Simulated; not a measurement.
# CH6BClSi: the cost of one run

Method: the settings change from run to run; program: unnamed code, Gaussian basis.

### 1 The geometry

An earlier PBE0-D4 in a triple-zeta def2 set relaxation fixed the geometry.

SMILES `B[SiH2]CCl`, 10 atoms, charge 0, spin multiplicity 1.

Atoms are counted from 1 here; the program's logs count them from 0.

Bond lengths: B1–Si2 2.017 Å, B1–H5 1.198 Å, B1–H6 1.196 Å, Si2–C3 1.917 Å, Si2–H7 1.490 Å, Si2–H8 1.491 Å, C3–Cl4 1.821 Å, C3–H9 1.089 Å, C3–H10 1.088 Å. Angles: Si2–B1–H5 117.8°, Si2–B1–H6 122.2°, H5–B1–H6 117.6°, B1–Si2–C3 90.5°, B1–Si2–H7 117.9°, B1–Si2–H8 121.0°, C3–Si2–H7 107.9°, C3–Si2–H8 110.3°, H7–Si2–H8 107.2°, Si2–C3–Cl4 96.7°, Si2–C3–H9 115.4°, Si2–C3–H10 119.4°, Cl4–C3–H9 106.1°, Cl4–C3–H10 107.2°, H9–C3–H10 110.0°.

### 2 B3LYP/aug-cc-pVDZ

This run has charge -1, multiplicity 2, a point charge of 2.00 e beside it, D4 dispersion.

Contents of in.yaml:

```yaml
crystal:
  periodic: [false, false, false]
  atoms:
    - {symbol: B, position_ang: [-0.552462, 1.433021, -0.018696]}
    - {symbol: Si, position_ang: [-0.687194, -0.510683, -0.539848]}
    - {symbol: C, position_ang: [0.976161, -0.880209, 0.338674]}
    - {symbol: Cl, position_ang: [1.042331, 0.651957, 1.320965]}
    - {symbol: H, position_ang: [0.093368, 2.156883, -0.721600]}
    - {symbol: H, position_ang: [-1.319112, 1.941909, 0.745070]}
    - {symbol: H, position_ang: [-1.742030, -1.336419, 0.113057]}
    - {symbol: H, position_ang: [-0.621675, -0.928875, -1.969310]}
    - {symbol: H, position_ang: [1.856532, -0.865904, -0.301852]}
    - {symbol: H, position_ang: [1.037281, -1.712782, 1.036541]}
basis:
  gaussian: {orbitals: aug-cc-pVDZ, point_charges: [{charge: 2.00, position_ang: [5.430, 0.828, -0.263]}]}
total_charge: -1
magnetization: {spin_polarized: true, initial_magnetization: 1}
hamiltonian: {xc: {name: B3LYP}, dispersion: d4}
output: {forces: true}
```

The run is started by

```console
$ dft run in.yaml --threads 2 --pin off --events-out ev --progress --plain --max-ram 4352MiB
```

What time and memory should one allow on 2 threads of Arm Neoverse V2, shared host?

About 17 s, with a peak of 0.55 GiB.
